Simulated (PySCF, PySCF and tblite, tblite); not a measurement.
# C5H10O2: a scan of pseudorotation

Aim: follow energy and NMR parameters of C5H10O2 (`CO[C@H]1CCOC1`) along pseudorotation.

Computed with tblite 0.8.0 (tight binding) and PySCF 2.14.0 (DFT, with response routines of our own); each step states its level. Atoms count from 0 throughout.

## Step 1: The molecule as given

17 atoms, charge 0, multiplicity 1; geometry from: force field or distance geometry start.

Bonds of the start (Å): C0–H7 1.09, C0–H8 1.09, C0–H9 1.09, C0–O1 1.43, C2–C3 1.51, C2–C6 1.53, C2–H10 1.10, C3–C4 1.50, C3–H11 1.10, C3–H12 1.11, C4–H13 1.10, C4–H14 1.09, C4–O5 1.44, C6–H15 1.08, C6–H16 1.10, O1–C2 1.40, O5–C6 1.44.

## Step 2: GFN2-xTB relaxation, start minimum

What the job is given:

```
{"job": {"xc": "GFN2-xTB", "basis": "xTB", "kind": "relax"}, "charge": 0, "multiplicity": 1}
C      2.506200     0.227100    -0.147500
O      1.384400    -0.239000     0.597600
C      0.195300    -0.281300    -0.143300
C     -0.925800    -0.904400     0.649600
C     -2.159400    -0.399900    -0.042400
O     -1.839200     0.899700    -0.572900
C     -0.416000     1.092400    -0.443000
H      2.668200    -0.395800    -1.021500
H      2.350200     1.266300    -0.449200
H      3.383400     0.181300     0.491000
H      0.327100    -0.849100    -1.075900
H     -0.874500    -2.007200     0.690400
H     -0.901900    -0.554700     1.705700
H     -2.420800    -1.039700    -0.899700
H     -3.026300    -0.313700     0.617300
H     -0.025700     1.527000    -1.349800
H     -0.232200     1.802900     0.378100
```

Command:

```sh
OMP_NUM_THREADS=1 python ens_run.py task.json out
```

This one command runs the whole study; its stages follow in the order run.

The log of the run:

```text
step      E/eV     max force
  0    -651.04575    1.774
  1    -651.10459    0.303
  2    -651.11161    0.228
  3    -651.11839    0.204
  4    -651.12286    0.146
  5    -651.12509    0.108
  6    -651.12619    0.081
  7    -651.12702    0.089
  8    -651.12761    0.068
  9    -651.12800    0.046
 10    -651.12826    0.044
 11    -651.12852    0.044
 12    -651.12879    0.048
 13    -651.12905    0.052
 14    -651.12929    0.036
 15    -651.12951    0.036
 16    -651.12974    0.036
 17    -651.12998    0.041
 18    -651.13023    0.047
 19    -651.13050    0.043
 20    -651.13078    0.039
 21    -651.13106    0.042
 22    -651.13134    0.040
 23    -651.13165    0.044
 24    -651.13200    0.045
 25    -651.13238    0.051
 26    -651.13270    0.043
 27    -651.13291    0.024
 28    -651.13301    0.026
 29    -651.13309    0.024
 30    -651.13315    0.019
 31    -651.13321    0.016
 32    -651.13325    0.017
 33    -651.13329    0.018
 34    -651.13332    0.014
 35    -651.13334    0.011
 36    -651.13336    0.011
 37    -651.13337    0.010
 38    -651.13339    0.011
 39    -651.13341    0.012
 40    -651.13343    0.013
 41    -651.13345    0.013
 42    -651.13348    0.014
 43    -651.13351    0.014
 44    -651.13355    0.017
 45    -651.13360    0.018
 46    -651.13366    0.021
 47    -651.13374    0.024
 48    -651.13382    0.018
 49    -651.13388    0.015
 50    -651.13391    0.011
 51    -651.13392    0.009
 52    -651.13393    0.007
 53    -651.13394    0.005
 54    -651.13394    0.004
 55    -651.13395    0.004
 56    -651.13395    0.003
 57    -651.13395    0.004
 58    -651.13395    0.005
 59    -651.13395    0.004
 60    -651.13396    0.004
 61    -651.13396    0.005
 62    -651.13396    0.006
 63    -651.13397    0.007
 64    -651.13397    0.007
 65    -651.13398    0.008
 66    -651.13400    0.009
 67    -651.13402    0.015
 68    -651.13406    0.022
 69    -651.13411    0.024
 70    -651.13417    0.019
 71    -651.13423    0.019
 72    -651.13428    0.024
 73    -651.13436    0.027
 74    -651.13447    0.047
 75    -651.13466    0.051
 76    -651.13486    0.067
 77    -651.13549    0.089
 78    -651.13615    0.116
 79    -651.13482    0.268
 80    -651.13746    0.080
 81    -651.13835    0.078
 82    -651.12695    0.588
 83    -651.13989    0.062
 84    -651.14072    0.056
 85    -651.12972    0.567
 86    -651.14203    0.058
 87    -651.14289    0.060
 88    -651.13711    0.453
 89    -651.14433    0.059
 90    -651.14510    0.068
 91    -651.14551    0.243
 92    -651.14697    0.100
 93    -651.14767    0.095
 94    -651.15117    0.131
 95    -651.15224    0.059
 96    -651.15328    0.069
 97    -651.15449    0.073
 98    -651.15532    0.076
 99    -651.15603    0.071
100    -651.15679    0.111
101    -651.15771    0.111
102    -651.15897    0.103
103    -651.15987    0.080
104    -651.16110    0.085
105    -651.16262    0.082
106    -651.16334    0.160
107    -651.16596    0.099
108    -651.16723    0.071
109    -651.16878    0.082
110    -651.17007    0.073
111    -651.17082    0.094
112    -651.17156    0.100
113    -651.17230    0.060
114    -651.17299    0.066
115    -651.17342    0.064
116    -651.17378    0.072
117    -651.17417    0.065
118    -651.17473    0.047
119    -651.17507    0.033
120    -651.17531    0.030
121    -651.17544    0.029
122    -651.17556    0.031
123    -651.17569    0.030
124    -651.17579    0.020
125    -651.17585    0.013
126    -651.17588    0.011
127    -651.17590    0.010
128    -651.17591    0.008
129    -651.17592    0.006
130    -651.17593    0.008
131    -651.17593    0.006
132    -651.17594    0.006
133    -651.17594    0.006
134    -651.17595    0.006
135    -651.17595    0.006
136    -651.17596    0.005
137    -651.17596    0.006
138    -651.17597    0.009
139    -651.17598    0.010
140    -651.17600    0.010
141    -651.17602    0.010
142    -651.17604    0.011
143    -651.17606    0.011
144    -651.17608    0.010
145    -651.17610    0.010
146    -651.17611    0.010
147    -651.17612    0.007
148    -651.17613    0.007
149    -651.17613    0.006
150    -651.17614    0.005
151    -651.17614    0.005
152    -651.17615    0.005
153    -651.17615    0.006
154    -651.17615    0.006
155    -651.17616    0.004
156    -651.17616    0.003
```

Gain 0.130 eV; displacement 0.67 Å root mean square.

## Step 3: Relaxed scan, pseudorotation

What the job is given:

```
{"job": {"xc": "GFN2-xTB", "basis": "xTB", "coordinate": [["phase", [2, 3, 4, 5, 6], 1]], "kind": "drive"}, "charge": 0, "multiplicity": 1}
C      2.409191     0.409093     0.165198
O      1.213513    -0.124286     0.674653
C      0.231500    -0.373855    -0.304499
C     -0.923681    -1.170593     0.325101
C     -2.098852    -0.186161     0.280479
O     -1.844694     0.649537    -0.827880
C     -0.464472     0.917992    -0.809123
H      2.846882    -0.256309    -0.589563
H      2.258234     1.397405    -0.283451
H      3.089701     0.495811     1.009949
H      0.685740    -0.921593    -1.143825
H     -1.141205    -2.060252    -0.262457
H     -0.663191    -1.459991     1.339822
H     -3.065918    -0.662486     0.122175
H     -2.130499     0.411216     1.202912
H     -0.168159     1.216311    -1.815038
H     -0.241088     1.730190    -0.100189
```

The log of the run:

```text
point  coordinate     E/eV
  0   -162.100     -651.17383
  1   -144.100     -651.16304
  2   -126.100     -651.15081
  3   -108.100     -651.14143
  4    -90.000     -651.13567
  5    -72.000     -651.13349
  6    -54.000     -651.13483
  7    -36.000     -651.13880
  8    -18.000     -651.14320
  9     -0.000     -651.14309
 10     17.900     -651.13336
 11     35.900     -651.11585
 12     53.900     -651.10051
 13     72.000     -651.09359
 14     90.000     -651.09561
 15    108.100     -651.10459
 16    126.100     -651.12042
 17    144.100     -651.14109
 18    162.100     -651.16179
 19    180.000     -651.17480
```

The highest point is number 13, 1.9 kcal/mol above the first.

## Step 4: Shieldings, coordinate held at 0: PBE0/pcSseg-1

What the job is given:

```
{"job": {"kind": "nmr", "xc": "PBE0", "basis": "pcSseg-1", "every": 2, "pop": false}, "charge": 0, "multiplicity": 1}
C      2.483578     0.290771     0.074042
O      1.283006    -0.126688     0.670131
C      0.210512    -0.289831    -0.227614
C     -0.912607    -1.061670     0.483069
C     -2.165912    -0.248641     0.152032
O     -1.723752     1.082862     0.016394
C     -0.477655     1.039097    -0.638761
H      2.801035    -0.411367    -0.707746
H      2.399359     1.289937    -0.368188
H      3.227131     0.311083     0.868326
H      0.567892    -0.820520    -1.123966
H     -0.985384    -2.095835     0.158380
H     -0.704458    -1.033214     1.551964
H     -2.612901    -0.598267    -0.792107
H     -2.921600    -0.270349     0.936684
H     -0.618658     1.070412    -1.729493
H      0.092832     1.913504    -0.321750
```

The log of the run:

```text
coarse grid: 13808 points
cycle   1  E = -346.3661487776  dE =  9.465e-01  |g| = 7.257e-01  |ddm| = 3.522e+00
cycle   2  E = -346.2502496371  dE =  1.159e-01  |g| = 1.089e+00  |ddm| = 1.539e+00
cycle   3  E = -346.4632911223  dE = -2.130e-01  |g| = 8.031e-02  |ddm| = 1.008e+00
cycle   4  E = -346.4643308991  dE = -1.040e-03  |g| = 3.365e-02  |ddm| = 6.839e-02
cycle   5  E = -346.4645938833  dE = -2.630e-04  |g| = 6.556e-03  |ddm| = 2.941e-02
cycle   6  E = -346.4646025623  dE = -8.679e-06  |g| = 1.311e-03  |ddm| = 5.912e-03
final grid: 132176 points
cycle   7  E = -346.5298064210  dE = -3.135e-05  |g| = 1.430e-02  |ddm| = 2.775e-02
cycle   8  E = -346.5297638854  dE =  4.254e-05  |g| = 2.116e-02  |ddm| = 2.069e-02
cycle   9  E = -346.5298442648  dE = -8.038e-05  |g| = 1.415e-03  |ddm| = 1.296e-02
cycle  10  E = -346.5298447180  dE = -4.532e-07  |g| = 1.753e-04  |ddm| = 1.479e-03
cycle  11  E = -346.5298447241  dE = -6.057e-09  |g| = 4.998e-05  |ddm| = 1.905e-04
cycle  12  E = -346.5298447246  dE = -4.597e-10  |g| = 1.995e-05  |ddm| = 5.389e-05
converged SCF energy = -346.5298447246

GIAO shielding tensors (ppm)
atom      isotropic    diamagn.    paramagn.     s11        s22        s33       span
  0 C      126.459     244.241    -117.782     93.718    102.797    182.861     89.142
  1 O      286.190     397.405    -111.215    253.394    271.079    334.097     80.703
  2 C       99.657     247.841    -148.183     69.169     89.518    140.285     71.116
  3 C      148.087     248.377    -100.290    117.691    155.335    171.236     53.545
  4 C      115.687     246.250    -130.562     71.381    107.132    168.548     97.167
  5 O      276.904     395.963    -119.059    205.367    268.080    357.264    151.898
  6 C      111.042     246.162    -135.119     82.200    100.988    149.938     67.738
  7 H       28.628      29.159      -0.531     24.821     26.353     34.711      9.890
  8 H       28.461      29.757      -1.296     24.303     26.690     34.389     10.086
  9 H       27.908      28.350      -0.443     23.848     25.342     34.533     10.684
 10 H       27.879      32.961      -5.083     25.532     27.523     30.581      5.050
 11 H       29.552      30.382      -0.830     25.687     27.528     35.440      9.752
 12 H       29.730      30.962      -1.232     25.110     29.100     34.981      9.872
 13 H       28.290      29.215      -0.925     22.897     27.239     34.735     11.838
 14 H       27.474      28.260      -0.786     23.213     25.810     33.398     10.185
 15 H       28.165      30.469      -2.304     22.936     27.921     33.638     10.702
 16 H       27.457      30.598      -3.141     22.806     27.460     32.104      9.298
```

It took 26 s on 1 thread of Intel Xeon Platinum 8488C, shared host; peak memory 0.71 GiB.

This run: HOMO -7.04 eV, LUMO 1.35 eV; dipole 2.06 D.

Orbitals, density, ELF and potential are computed afterwards from the orbital file.

Frontier orbitals at PBE0/pcSseg-1, with the share of their density that lies nearest to each atom:

```csv
orbital,energy (eV),lies on
HOMO,-7.04,O5 38 %; O1 25 %; H15 8 %
LUMO,1.35,"H10 19 %; H11, H15 about 12 % each; H13 10 %"
```

ELF in a plane through or near 6 of the atoms.

Ten even steps from ' ' (0.00) to '@' (1.00):
```
                                                        
                                                        
                                                        
                                                        
                      ::--::::..    ::..                
            --++--    ++##****==..--**==..              
          ==@@@@@@::  ==##**----==**##==                
          **@@@@@@##  ..++::==..******::                
          --@@@@@@**    ++%%##++--++**====::            
          ..++%%##++..::++%%%%==  --::..**==..          
        ..--++::::****##**  ==%%++%%++::**++::          
        ::++##**==**######++%%%%::**%%==----..          
        ..--====::--%%##--::++====::++::                
          ....    ::##**..  ::++****==..                
                    --::      --++++==..                
                              ..::::..                  
                                                        
                                                        
                                                        
                                                        
```
The map spans 11.6 Å across and 8.9 Å up, centred on the molecule. Atoms in the plane (x, y in Å): C0 (-2.5, -0.2), C2 (-0.2, -0.2), C3 (1.1, -1.0), C4 (2.2, 0.0), C6 (0.3, 1.2), H8 (-2.6, 0.9).

On the surface of density 0.002 e/bohr³ the electrostatic potential runs from -1.62 V near O5 to 0.76 V near H10.

## Step 5: Shieldings, coordinate held at 72: PBE0/pcSseg-1

What the job is given:

```
{"job": {"kind": "nmr", "xc": "PBE0", "basis": "pcSseg-1", "every": 2, "pop": false}, "charge": 0, "multiplicity": 1}
C      2.366200     0.422548     0.333749
O      1.107641    -0.069608     0.711996
C      0.240197    -0.357645    -0.361136
C     -0.946779    -1.163603     0.177622
C     -2.021475    -0.101299     0.453504
O     -1.588979     1.117623    -0.129885
C     -0.463173     0.881461    -0.939902
H      2.880399    -0.280916    -0.334482
H      2.300329     1.395243    -0.166976
H      2.937212     0.531582     1.253646
H      0.793448    -0.898747    -1.144190
H     -1.285084    -1.878970    -0.570397
H     -0.656867    -1.695635     1.079807
H     -2.987965    -0.388529     0.020780
H     -2.155430     0.078458     1.524154
H     -0.765809     0.681779    -1.979730
H      0.157743     1.778402    -0.914740
```

The log of the run:

```text
coarse grid: 13808 points
cycle   1  E = -346.3644224612  dE =  9.450e-01  |g| = 7.313e-01  |ddm| = 3.492e+00
cycle   2  E = -346.2468080338  dE =  1.176e-01  |g| = 1.097e+00  |ddm| = 1.553e+00
cycle   3  E = -346.4632270703  dE = -2.164e-01  |g| = 7.923e-02  |ddm| = 1.017e+00
cycle   4  E = -346.4642295382  dE = -1.002e-03  |g| = 3.337e-02  |ddm| = 6.804e-02
cycle   5  E = -346.4644836836  dE = -2.541e-04  |g| = 6.976e-03  |ddm| = 2.936e-02
cycle   6  E = -346.4644931519  dE = -9.468e-06  |g| = 1.579e-03  |ddm| = 6.003e-03
final grid: 132176 points
cycle   7  E = -346.5292030165  dE = -2.834e-05  |g| = 1.455e-02  |ddm| = 2.791e-02
cycle   8  E = -346.5291601293  dE =  4.289e-05  |g| = 2.139e-02  |ddm| = 2.141e-02
cycle   9  E = -346.5292420391  dE = -8.191e-05  |g| = 1.443e-03  |ddm| = 1.340e-02
cycle  10  E = -346.5292425109  dE = -4.717e-07  |g| = 1.692e-04  |ddm| = 1.487e-03
cycle  11  E = -346.5292425164  dE = -5.538e-09  |g| = 4.802e-05  |ddm| = 1.865e-04
cycle  12  E = -346.5292425168  dE = -4.138e-10  |g| = 2.021e-05  |ddm| = 5.209e-05
converged SCF energy = -346.5292425168

GIAO shielding tensors (ppm)
atom      isotropic    diamagn.    paramagn.     s11        s22        s33       span
  0 C      127.585     243.946    -116.360     93.905    105.462    183.389     89.484
  1 O      292.090     398.379    -106.289    258.839    286.503    330.928     72.089
  2 C       98.939     246.480    -147.541     78.802     88.189    129.827     51.025
  3 C      149.776     249.662     -99.886    121.998    151.896    175.435     53.437
  4 C      116.132     242.438    -126.307     70.598    105.504    172.294    101.696
  5 O      292.383     396.133    -103.749    190.493    291.906    394.750    204.257
  6 C      113.633     245.946    -132.313     78.221    105.831    156.847     78.626
  7 H       28.670      29.063      -0.393     24.696     26.387     34.927     10.232
  8 H       28.318      29.791      -1.473     23.968     26.601     34.385     10.416
  9 H       27.893      28.516      -0.623     23.792     25.314     34.572     10.780
 10 H       28.000      32.656      -4.656     24.703     27.720     31.577      6.874
 11 H       29.616      30.671      -1.055     24.753     27.785     36.309     11.557
 12 H       29.672      30.793      -1.122     25.980     27.851     35.184      9.204
 13 H       27.696      27.970      -0.274     22.761     26.591     33.736     10.975
 14 H       27.358      28.876      -1.519     22.886     25.834     33.353     10.467
 15 H       28.263      30.435      -2.172     23.112     26.995     34.683     11.571
 16 H       27.287      30.487      -3.200     22.761     27.110     31.989      9.228
```

Wall time 20 s (1 thread of Intel Xeon Platinum 8488C, shared host); peak memory 0.83 GiB.

Key values: HOMO -6.93 eV, LUMO 1.29 eV; dipole 2.17 D.

## Step 6: Shieldings, coordinate held at 144.1: PBE0/pcSseg-1

What the job is given:

```
{"job": {"kind": "nmr", "xc": "PBE0", "basis": "pcSseg-1", "every": 2, "pop": false}, "charge": 0, "multiplicity": 1}
C      2.321284     0.416067     0.356494
O      1.057910    -0.081780     0.711607
C      0.214952    -0.382582    -0.379018
C     -0.972419    -1.198398     0.139991
C     -1.975892    -0.096947     0.469857
O     -1.819151     0.870246    -0.549041
C     -0.471289     0.865938    -0.980093
H      2.855670    -0.290001    -0.291960
H      2.257262     1.382448    -0.156753
H      2.870427     0.540807     1.287726
H      0.790281    -0.923822    -1.144749
H     -1.354678    -1.847729    -0.646298
H     -0.694132    -1.786583     1.009419
H     -3.016153    -0.423013     0.456314
H     -1.740376     0.342315     1.449204
H     -0.464657     0.854785    -2.074150
H      0.030717     1.777044    -0.630520
```

The log of the run:

```text
coarse grid: 13808 points
cycle   1  E = -346.3681307577  dE =  9.465e-01  |g| = 7.253e-01  |ddm| = 3.487e+00
cycle   2  E = -346.2612075994  dE =  1.069e-01  |g| = 1.068e+00  |ddm| = 1.500e+00
cycle   3  E = -346.4649681615  dE = -2.038e-01  |g| = 7.772e-02  |ddm| = 9.689e-01
cycle   4  E = -346.4659342979  dE = -9.661e-04  |g| = 3.269e-02  |ddm| = 6.677e-02
cycle   5  E = -346.4661790372  dE = -2.447e-04  |g| = 6.604e-03  |ddm| = 2.869e-02
cycle   6  E = -346.4661874597  dE = -8.422e-06  |g| = 1.582e-03  |ddm| = 5.698e-03
final grid: 132176 points
cycle   7  E = -346.5307094768  dE = -2.883e-05  |g| = 1.450e-02  |ddm| = 2.774e-02
cycle   8  E = -346.5306674520  dE =  4.202e-05  |g| = 2.125e-02  |ddm| = 2.144e-02
cycle   9  E = -346.5307485202  dE = -8.107e-05  |g| = 1.386e-03  |ddm| = 1.333e-02
cycle  10  E = -346.5307489497  dE = -4.295e-07  |g| = 1.653e-04  |ddm| = 1.380e-03
cycle  11  E = -346.5307489550  dE = -5.329e-09  |g| = 4.705e-05  |ddm| = 1.797e-04
cycle  12  E = -346.5307489554  dE = -3.847e-10  |g| = 2.001e-05  |ddm| = 4.925e-05
converged SCF energy = -346.5307489554

GIAO shielding tensors (ppm)
atom      isotropic    diamagn.    paramagn.     s11        s22        s33       span
  0 C      127.990     244.062    -116.072     93.879    107.132    182.960     89.080
  1 O      286.802     398.738    -111.936    244.866    274.596    340.944     96.079
  2 C      100.574     247.584    -147.011     76.742     90.401    134.579     57.837
  3 C      147.545     248.639    -101.094    125.334    152.388    164.913     39.579
  4 C      115.550     245.461    -129.910     73.659    105.480    167.512     93.853
  5 O      288.442     395.445    -107.003    193.239    278.765    393.323    200.084
  6 C      110.761     246.100    -135.339     78.719    101.656    151.907     73.188
  7 H       28.696      29.091      -0.396     24.790     26.377     34.920     10.130
  8 H       28.410      29.811      -1.401     23.952     26.699     34.580     10.628
  9 H       27.944      28.564      -0.620     23.788     25.398     34.645     10.857
 10 H       27.940      32.685      -4.744     24.836     27.352     31.634      6.798
 11 H       29.889      30.372      -0.482     25.153     27.599     36.916     11.763
 12 H       29.864      30.659      -0.795     25.986     28.087     35.518      9.533
 13 H       27.638      28.238      -0.600     23.218     26.149     33.548     10.330
 14 H       27.789      30.021      -2.232     23.577     26.213     33.576      9.999
 15 H       27.646      30.185      -2.539     22.825     26.994     33.120     10.295
 16 H       27.553      30.774      -3.221     22.483     27.946     32.229      9.746
```

Run time: 22 s. Hardware: 1 thread of Intel Xeon Platinum 8488C, shared host; peak memory 0.83 GiB.

This run: HOMO -7.12 eV, LUMO 1.37 eV; dipole 1.95 D.

(Part 1 of 4 ends here.)
